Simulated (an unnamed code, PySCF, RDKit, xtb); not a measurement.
**C2H8OS2Si2: which of the isomers drawn lies lowest?**

A sample of isomers of C2H8OS2Si2 is drawn. Aim: find which of them has the lowest free energy at 298.15 K, then its properties. The sample is small against all isomers, and the most stable one of this formula need not be in it.

Plan: many cheap relaxations first (GFN2-xTB), then density-functional screening, relaxation at B3LYP/def2-SVP, vibrations (at GFN2-xTB) and a final energy. The numbers are computed, not measured.

## (1) Drawing up candidates

Isomers were taken from a list of plausible structures; this is a sample, not all of them. That gives 5 candidates.

| label | SMILES | spin |
| --- | --- | --- |
| c002 | CS[Si@@H]1C[Si@@H](O)S1 | singlet |
| c131 | CS[C@H]1O[SiH2]S[SiH2]1 | singlet |
| c634 | CC(=O)[Si@H](S)S[SiH3] | singlet |
| c803 | [SiH3]O[SiH]1SCCS1 | singlet |
| c844 | [SiH3]O[C@@H]1CS[SiH2]S1 | singlet |

Candidates are built by distance geometry, with a force field where one applies, in up to four conformers (letters a to d).

## (2) Search with GFN2-xTB

All 14 starts are relaxed the same way. One of them, c131a (taken from a list of plausible isomers, embedded by distance geometry and MMFF94), in full:

The input, start.xyz:

```xyz
15
c131a
C     -1.587615     2.304159     0.644633
C      0.121693     0.942945     2.308338
O     -0.932942     0.101869     2.549074
S      0.132968     1.583682     0.618132
S      1.386993    -1.533558     3.871583
Si    -0.680503    -0.943263     3.842763
Si     1.820968     0.140110     2.650310
H     -2.325994     1.486564     0.699141
H     -1.735660     2.808258    -0.334550
H     -1.715846     3.007696     1.461235
H      0.078101     1.839326     3.022568
H     -1.601299    -2.175335     3.630482
H     -1.023740    -0.308207     5.103575
H      2.439699    -0.421428     1.426859
H      2.776370     1.036962     3.349274
```

Command:

```sh
$ xtb start.xyz --gfn 2 --opt
```

The program printed, cut to the lines that bear on the results:

```text
* xtb version 6.7.1
[...]
          :  # basis functions                  60          :
[...]
          :  # electrons                        42          :
[...]
          :  Hamiltonian                  GFN2-xTB          :
[...]
          :  net charge                          0          :
          :  unpaired electrons                  0          :
[...]
   *** convergence criteria satisfied after 15 iterations ***
[...]
   *** GEOMETRY OPTIMIZATION CONVERGED AFTER 33 ITERATIONS ***
[...]
   *** convergence criteria satisfied after 3 iterations ***
[...]
         ::                     SUMMARY                     ::
         :::::::::::::::::::::::::::::::::::::::::::::::::::::
         :: total energy             -22.478989011301 Eh    ::
         :: gradient norm              0.000576091614 Eh/a0 ::
         :: HOMO-LUMO gap              4.072846612677 eV    ::
         ::.................................................::
         :: SCC energy               -22.650753300079 Eh    ::
         :: -> isotropic ES            0.061129890840 Eh    ::
         :: -> anisotropic ES         -0.002128667454 Eh    ::
         :: -> anisotropic XC          0.001462706328 Eh    ::
         :: -> dispersion             -0.014967176328 Eh    ::
         :: repulsion energy           0.171764288778 Eh    ::
         :: add. restraining           0.000000000000 Eh    ::
         :: total charge               0.000000000000 e     ::
         :::::::::::::::::::::::::::::::::::::::::::::::::::::
[...]
        21        2.0000           -0.3702057             -10.0738 (HOMO)
        22                         -0.2205313              -6.0010 (LUMO)
[...]
          | TOTAL ENERGY              -22.478989011301 Eh   |
          | GRADIENT NORM               0.000576091614 Eh/α |
          | HOMO-LUMO GAP               4.072846612677 eV   |
           -------------------------------------------------
[...]
```

## (3) What the search left

14 of the 14 relaxations converged; 2 ended on a minimum already found. 12 distinct structures remain:

| label | start | SMILES after | spin | energy (kcal/mol) |
| --- | --- | --- | --- | --- |
| c803b | drawn | [SiH3]O[SiH]1SCCS1 | singlet | 0.0 |
| c803a | drawn | [SiH3]O[SiH]1SCCS1 | singlet | 0.3 |
| c844a | drawn | [SiH3]O[C@@H]1CS[SiH2]S1 | singlet | 29.3 |
| c844b | drawn | [SiH3]O[C@@H]1CS[SiH2]S1 | singlet | 30.2 |
| c002a | drawn | CS[Si@@H]1C[Si@@H](O)S1 | singlet | 39.1 |
| c131a | drawn | CS[C@H]1O[SiH2]S[SiH2]1 | singlet | 39.4 |
| c131b | drawn | CS[C@H]1O[SiH2]S[SiH2]1 | singlet | 39.5 |
| c002b | drawn | CS[Si@@H]1C[Si@@H](O)S1 | singlet | 39.9 |
| c002c | drawn | CS[Si@@H]1C[Si@@H](O)S1 | singlet | 40.4 |
| c131c | drawn | CS[C@H]1O[SiH2]S[SiH2]1 | singlet | 41.9 |
| c634c | drawn | CC(=O)[Si@H](S)S[SiH3] | singlet | 65.5 |
| c634d | drawn | CC(=O)[Si@H](S)S[SiH3] | singlet | 68.3 |

## (4) Single points on the low minima

A choice of the minima (the low ones first, few conformers of a pattern, up to a cap) and the lowest that fell apart get a single point at r2SCAN-D4/def2-SVP on the tight-binding geometry, and one at HF/STO-3G for comparison. The lowest singlets are also tried as triplets at the same geometry (label ending in t). The first, c803b:

The input, input.yaml:

```yaml
crystal:
  periodic: [false, false, false]
  atoms:
    - {symbol: C, position_ang: [1.644245, 1.450431, -0.052446]}
    - {symbol: C, position_ang: [1.019817, 2.165062, -1.229333]}
    - {symbol: O, position_ang: [-1.395756, -1.244682, -0.505696]}
    - {symbol: S, position_ang: [1.623166, -0.365769, -0.284711]}
    - {symbol: S, position_ang: [-0.714576, 1.638858, -1.462419]}
    - {symbol: Si, position_ang: [-2.418633, -1.586864, 0.724027]}
    - {symbol: Si, position_ang: [-0.260735, -0.441783, -1.298004]}
    - {symbol: H, position_ang: [-3.457955, -0.562173, 0.692739]}
    - {symbol: H, position_ang: [-1.646968, -1.549655, 1.964138]}
    - {symbol: H, position_ang: [-2.885470, -2.921939, 0.369929]}
    - {symbol: H, position_ang: [-0.126343, -1.095468, -2.582093]}
    - {symbol: H, position_ang: [1.108074, 1.675358, 0.870182]}
    - {symbol: H, position_ang: [2.690639, 1.733482, 0.059650]}
    - {symbol: H, position_ang: [1.563945, 1.958233, -2.151270]}
    - {symbol: H, position_ang: [0.997620, 3.240900, -1.057385]}
basis:
  gaussian:
    orbitals: def2-SVP
hamiltonian:
  xc: r2scan
  dispersion: d4
scf:
  lower_state_search: "off"
```

Command:

```sh
$ dft run input.yaml --threads 4 --pin off --max-ram 7830MiB --events-out events.jsonl --progress --plain --runs-dir runs
```

The program printed, cut to the lines that bear on the results:

```text
Warning: RAYON_NUM_THREADS=4 ignored (pool sized by the plan → 4); use --threads N
Functional definition: r2SCAN
  name "r2SCAN"
[...]
1725 factors; their error is unknown
[...]
mean field -41660.95527437 eV, -1531.0118675233 hartree, gradient 3.0e-6 eV, S^2 0.000000; 0 other end points of the search recorded, 0 dependent functions left out
reference -41660.95528705 eV, -1531.0118679892 hartree; 44, 44 occupied and 110, 110 virtual orbitals, 1725 factors
Total energy: -41661.08754225 eV, -1531.0167282782 hartree
Checks for a lower state left out: stability, starts, cluster_reference, orbital_swaps, neighbouring_geometries, increment
```

Run time: 2.8 s. Hardware: 4 threads of Arm Neoverse V1, shared host; peak memory 0.23 GiB.

Relative energies in kcal/mol, each column from its lowest structure that stays in one piece:

| label | SMILES | spin | GFN2-xTB | HF/STO-3G | r2SCAN-D4/def2-SVP |
| --- | --- | --- | --- | --- | --- |
| c803b | [SiH3]O[SiH]1SCCS1 | singlet | 0.0 | 0.0 | 0.0 |
| c803a | [SiH3]O[SiH]1SCCS1 | singlet | 0.3 | 0.1 | 1.6 |
| c844b | [SiH3]O[C@@H]1CS[SiH2]S1 | singlet | 30.2 | 24.1 | 43.9 |
| c844a | [SiH3]O[C@@H]1CS[SiH2]S1 | singlet | 29.3 | 23.0 | 44.6 |
| c803bt | [SiH3]O[SiH]1SCCS1 | triplet | – | – | 114.5 |
| c844bt | [SiH3]O[C@@H]1CS[SiH2]S1 | triplet | – | – | 155.1 |

## (5) Third filter: density-functional geometries

3 candidates are relaxed at B3LYP/def2-SVP (chosen among the lowest in one piece, one conformer a pattern, with other spins of them). The first, c803b:

input.yaml, as its differences from that of step 4:

```diff
@@ -22,5 +22,6 @@
 hamiltonian:
-  xc: r2scan
-  dispersion: d4
+  xc: {name: B3LYP}
 scf:
   lower_state_search: "off"
+relax:
+  f_tol: 0.006
```

Command:

```sh
$ dft run input.yaml --threads 4 --pin off --max-ram 7830MiB --events-out events.jsonl --progress --plain --runs-dir runs
```

The program printed:

```text
Warning: RAYON_NUM_THREADS=4 ignored (pool sized by the plan → 4); use --threads N
The last accepted step is kept in runs//last_step.txt (removed where the run ends without a failure and the disk answers)
Functional definition: B3LYP
  name "B3LYP"
  parameter a0 = 0.2
  parameter ax = 0.72
  parameter ac = 0.81
  exchange = (1 - a0 - ax)*slater_x + ax*b88_x + a0*exact_x
  correlation = (1 - ac)*vwn_rpa_c + ac*lyp_c
these checks for a lower state are left out or cut short: stability, starts, cluster_reference, orbital_swaps, neighbouring_geometries, increment
1597 factors; integrals over basis functions are off by at most 4.6e-4 eV
mean field evaluation 1: about -41659.3112 eV, gradient 6.5e1 eV
mean field evaluation 2: about -41644.5351 eV, gradient 1.1e2 eV
mean field evaluation 4: about -41667.7957 eV, gradient 6.3e0 eV
mean field evaluation 8: about -41667.9039 eV, gradient 5.8e-2 eV
mean field evaluation 16: about -41667.9040 eV, gradient 6.0e-6 eV
mean field -41667.90395539 eV, -1531.2672268409 hartree, gradient 6.0e-6 eV, S^2 0.000000; 0 other end points of the search recorded, 0 dependent functions left out
the calculation of the forces begins
reference -41667.90427495 eV, -1531.2672385847 hartree; 44, 44 occupied and 110, 110 virtual orbitals, 1597 factors
relax step   1: F+E_penalty+E_count = -41667.90395539 eV  Δ(F+E_penalty+E_count) = +0.000e0 eV  max|allowed force component| = 7.819e-1 eV/Å  Δτ_max = 0.0000 Å  (15 SCF iters, accepted)
these checks for a lower state are left out or cut short: stability, starts, cluster_reference, orbital_swaps, neighbouring_geometries, increment
1597 factors; integrals over basis functions are off by at most 5.4e-4 eV
mean field -41668.09572585 eV, -1531.2742742753 hartree, gradient 1.4e-6 eV, S^2 0.000000; 0 other end points of the search recorded, 0 dependent functions left out
the calculation of the forces begins
reference -41668.09605118 eV, -1531.2742862310 hartree; 44, 44 occupied and 110, 110 virtual orbitals, 1597 factors
relax step   2: F+E_penalty+E_count = -41668.09572585 eV  Δ(F+E_penalty+E_count) = -1.918e-1 eV  max|allowed force component| = 7.583e-1 eV/Å  Δτ_max = 0.1552 Å  (19 SCF iters, accepted)
these checks for a lower state are left out or cut short: stability, starts, cluster_reference, orbital_swaps, neighbouring_geometries, increment
1597 factors; integrals over basis functions are off by at most 5.5e-4 eV
mean field evaluation 32: about -41668.1189 eV, gradient 1.4e-6 eV
mean field -41668.11890751 eV, -1531.2751261855 hartree, gradient 1.4e-6 eV, S^2 0.000000; 0 other end points of the search recorded, 0 dependent functions left out
the calculation of the forces begins
reference -41668.11923526 eV, -1531.2751382301 hartree; 44, 44 occupied and 110, 110 virtual orbitals, 1597 factors
relax step   3: F+E_penalty+E_count = -41668.11890751 eV  Δ(F+E_penalty+E_count) = -2.318e-2 eV  max|allowed force component| = 2.163e-1 eV/Å  Δτ_max = 0.0722 Å  (19 SCF iters, accepted)
[... from here on, the SCF cycles and remarks between the steps are left out ...]
relax step   4: F+E_penalty+E_count = -41668.12579466 eV  Δ(F+E_penalty+E_count) = -6.887e-3 eV  max|allowed force component| = 2.470e-1 eV/Å  Δτ_max = 0.0999 Å  (19 SCF iters, accepted)
relax step   5: F+E_penalty+E_count = -41668.13426936 eV  Δ(F+E_penalty+E_count) = -8.475e-3 eV  max|allowed force component| = 8.593e-2 eV/Å  Δτ_max = 0.0421 Å  (20 SCF iters, accepted)
relax step   6: F+E_penalty+E_count = -41668.13787853 eV  Δ(F+E_penalty+E_count) = -3.609e-3 eV  max|allowed force component| = 2.467e-2 eV/Å  Δτ_max = 0.0851 Å  (19 SCF iters, accepted)
relax step   7: F+E_penalty+E_count = -41668.14049088 eV  Δ(F+E_penalty+E_count) = -2.612e-3 eV  max|allowed force component| = 1.060e-1 eV/Å  Δτ_max = 0.1308 Å  (18 SCF iters, accepted)
relax step   8: F+E_penalty+E_count = -41668.14149787 eV  Δ(F+E_penalty+E_count) = -1.007e-3 eV  max|allowed force component| = 1.016e-1 eV/Å  Δτ_max = 0.0685 Å  (19 SCF iters, accepted)
relax step   9: F+E_penalty+E_count = -41668.14216720 eV  Δ(F+E_penalty+E_count) = -6.693e-4 eV  max|allowed force component| = 6.196e-2 eV/Å  Δτ_max = 0.0635 Å  (19 SCF iters, accepted)
relax step  10: F+E_penalty+E_count = -41668.14277383 eV  Δ(F+E_penalty+E_count) = -6.066e-4 eV  max|allowed force component| = 3.755e-2 eV/Å  Δτ_max = 0.0366 Å  (19 SCF iters, accepted)
relax step  11: F+E_penalty+E_count = -41668.14330081 eV  Δ(F+E_penalty+E_count) = -5.270e-4 eV  max|allowed force component| = 3.871e-2 eV/Å  Δτ_max = 0.0457 Å  (20 SCF iters, accepted)
relax step  12: F+E_penalty+E_count = -41668.14378051 eV  Δ(F+E_penalty+E_count) = -4.797e-4 eV  max|allowed force component| = 9.324e-2 eV/Å  Δτ_max = 0.0882 Å  (20 SCF iters, accepted)
relax step  13: F+E_penalty+E_count = -41668.14426295 eV  Δ(F+E_penalty+E_count) = -4.824e-4 eV  max|allowed force component| = 9.538e-2 eV/Å  Δτ_max = 0.0456 Å  (20 SCF iters, accepted)
relax step  14: F+E_penalty+E_count = -41668.14470938 eV  Δ(F+E_penalty+E_count) = -4.464e-4 eV  max|allowed force component| = 5.728e-2 eV/Å  Δτ_max = 0.0185 Å  (13 SCF iters, accepted)
relax step  15: F+E_penalty+E_count = -41668.14532132 eV  Δ(F+E_penalty+E_count) = -6.119e-4 eV  max|allowed force component| = 3.625e-2 eV/Å  Δτ_max = 0.0509 Å  (20 SCF iters, accepted)
relax step  16: F+E_penalty+E_count = -41668.14571676 eV  Δ(F+E_penalty+E_count) = -3.954e-4 eV  max|allowed force component| = 4.430e-2 eV/Å  Δτ_max = 0.0609 Å  (19 SCF iters, accepted)
relax step  17: F+E_penalty+E_count = -41668.14594749 eV  Δ(F+E_penalty+E_count) = -2.307e-4 eV  max|allowed force component| = 5.979e-2 eV/Å  Δτ_max = 0.0636 Å  (19 SCF iters, accepted)
relax step  18: F+E_penalty+E_count = -41668.14625931 eV  Δ(F+E_penalty+E_count) = -3.118e-4 eV  max|allowed force component| = 4.149e-2 eV/Å  Δτ_max = 0.0116 Å  (14 SCF iters, accepted)
relax step  19: F+E_penalty+E_count = -41668.14653842 eV  Δ(F+E_penalty+E_count) = -2.791e-4 eV  max|allowed force component| = 1.393e-2 eV/Å  Δτ_max = 0.0145 Å  (14 SCF iters, accepted)
relax step  20: F+E_penalty+E_count = -41668.14655353 eV  Δ(F+E_penalty+E_count) = -1.510e-5 eV  max|allowed force component| = 1.904e-2 eV/Å  Δτ_max = 0.0041 Å  (13 SCF iters, accepted)
relax step  21: F+E_penalty+E_count = -41668.14667878 eV  Δ(F+E_penalty+E_count) = -1.253e-4 eV  max|allowed force component| = 1.110e-2 eV/Å  Δτ_max = 0.0289 Å  (20 SCF iters, accepted)
relax step  22: F+E_penalty+E_count = -41668.14676712 eV  Δ(F+E_penalty+E_count) = -8.834e-5 eV  max|allowed force component| = 1.708e-2 eV/Å  Δτ_max = 0.0431 Å  (20 SCF iters, accepted)
relax step  23: F+E_penalty+E_count = -41668.14681537 eV  Δ(F+E_penalty+E_count) = -4.825e-5 eV  max|allowed force component| = 1.450e-2 eV/Å  Δτ_max = 0.0124 Å  (12 SCF iters, accepted)
relax step  24: F+E_penalty+E_count = -41668.14686011 eV  Δ(F+E_penalty+E_count) = -4.474e-5 eV  max|allowed force component| = 9.960e-3 eV/Å  Δτ_max = 0.0161 Å  (13 SCF iters, accepted)
relax step  25: F+E_penalty+E_count = -41668.14688558 eV  Δ(F+E_penalty+E_count) = -2.547e-5 eV  max|allowed force component| = 9.544e-3 eV/Å  Δτ_max = 0.0180 Å  (13 SCF iters, accepted)
relax step  26: F+E_penalty+E_count = -41668.14690841 eV  Δ(F+E_penalty+E_count) = -2.283e-5 eV  max|allowed force component| = 9.891e-3 eV/Å  Δτ_max = 0.0229 Å  (13 SCF iters, accepted)
relax step  27: F+E_penalty+E_count = -41668.14692721 eV  Δ(F+E_penalty+E_count) = -1.880e-5 eV  max|allowed force component| = 7.775e-3 eV/Å  Δτ_max = 0.0053 Å  (13 SCF iters, accepted)
relax step  28: F+E_penalty+E_count = -41668.14696807 eV  Δ(F+E_penalty+E_count) = -4.086e-5 eV  max|allowed force component| = 1.131e-2 eV/Å  Δτ_max = 0.0116 Å  (14 SCF iters, accepted)
relax step  29: F+E_penalty+E_count = -41668.14698434 eV  Δ(F+E_penalty+E_count) = -1.628e-5 eV  max|allowed force component| = 1.293e-2 eV/Å  Δτ_max = 0.0096 Å  (14 SCF iters, accepted)
relax step  30: F+E_penalty+E_count = -41668.14699573 eV  Δ(F+E_penalty+E_count) = -1.139e-5 eV  max|allowed force component| = 9.638e-3 eV/Å  Δτ_max = 0.0069 Å  (14 SCF iters, accepted)
these checks for a lower state are left out or cut short: stability, starts, cluster_reference, orbital_swaps, neighbouring_geometries, increment
1597 factors; integrals over basis functions are off by at most 6.3e-4 eV
mean field -41668.14700290 eV, -1531.2761586722 hartree, gradient 2.7e-6 eV, S^2 0.000000; 0 other end points of the search recorded, 0 dependent functions left out
the calculation of the forces begins
reference -41668.14732223 eV, -1531.2761704073 hartree; 44, 44 occupied and 110, 110 virtual orbitals, 1597 factors
relax step  31: F+E_penalty+E_count = -41668.14700290 eV  Δ(F+E_penalty+E_count) = -7.168e-6 eV  max|allowed force component| = 4.495e-3 eV/Å  Δτ_max = 0.0029 Å  (13 SCF iters, accepted)
Total energy: -41668.14732223 eV, -1531.2761704073 hartree
Atom 0 at     1.579317     1.251709    -0.018366 Å, force    -0.002350     0.004495    -0.002196 eV/Å
Atom 1 at     0.959709     2.171384    -1.061317 Å, force     0.002707    -0.002329     0.002779 eV/Å
Atom 2 at    -1.385843    -1.358041    -0.704587 Å, force    -0.001290     0.000371     0.001521 eV/Å
Atom 3 at     1.732879    -0.482842    -0.648559 Å, force    -0.001607    -0.001369    -0.001204 eV/Å
Atom 4 at    -0.694606     1.567185    -1.631704 Å, force    -0.000452    -0.001443     0.000067 eV/Å
Atom 5 at    -2.309776    -1.377968     0.685805 Å, force    -0.000942     0.000424    -0.000102 eV/Å
Atom 6 at    -0.223678    -0.542318    -1.554163 Å, force     0.002802     0.000112    -0.002192 eV/Å
Atom 7 at    -3.616420    -0.709705     0.433010 Å, force     0.001508    -0.000990     0.000377 eV/Å
Atom 8 at    -1.604981    -0.677265     1.798433 Å, force    -0.000302     0.000095    -0.000292 eV/Å
Atom 9 at    -2.542649    -2.797292     1.065272 Å, force    -0.000384    -0.000130    -0.000081 eV/Å
Atom 10 at    -0.152288    -1.224973    -2.865641 Å, force    -0.000555    -0.000017     0.000462 eV/Å
Atom 11 at     0.990429     1.252236     0.911164 Å, force     0.000260    -0.000351     0.000183 eV/Å
Atom 12 at     2.604257     1.575366     0.221111 Å, force     0.000638     0.000257     0.000672 eV/Å
Atom 13 at     1.620565     2.273282    -1.934992 Å, force    -0.000171     0.000070    -0.000106 eV/Å
Atom 14 at     0.784154     3.173231    -0.638159 Å, force     0.000138     0.000804     0.000113 eV/Å
Dipole moment:     0.145433     0.284103     0.198555 e Å
Checks for a lower state left out: stability, starts, cluster_reference, orbital_swaps, neighbouring_geometries, increment
```

Wall time 85 s (4 threads of Arm Neoverse V1, shared host); peak memory 0.44 GiB.

Energy change by step (eV): 0.0000, -0.1918, -0.2150, -0.2218, -0.2303, -0.2339, -0.2365, -0.2375, -0.2382, -0.2388, -0.2393, -0.2398, -0.2403, -0.2408, -0.2414, -0.2418, -0.2420, -0.2423, -0.2426, -0.2426, -0.2427, -0.2428, -0.2429, -0.2429, -0.2429, -0.2430, -0.2430, -0.2430, -0.2430, -0.2430.

After the run. Bond lengths: C1–C2 1.522 Å, C1–S4 1.852 Å, C2–S5 1.851 Å, O3–Si6 1.670 Å, O3–Si7 1.655 Å, S4–Si7 2.157 Å, S5–Si7 2.163 Å, Si6–H8 1.489 Å, Si6–H9 1.492 Å, Si6–H10 1.488 Å, Si7–H11 1.480 Å, C1–H12 1.100 Å, C1–H13 1.101 Å, C2–H14 1.100 Å, C2–H15 1.102 Å. Some angles: C1–C2–S5 112.2°, C2–C1–S4 111.5°, C1–S4–Si7 95.4°, C2–S5–Si7 96.5°, Si6–O3–Si7 145.3°, O3–Si7–S4 115.8°, O3–Si7–S5 110.3°, S4–Si7–S5 100.7°, C1–C2–H14 110.8°, C1–C2–H15 110.6°.

(Part 1 of 3 ends here.)
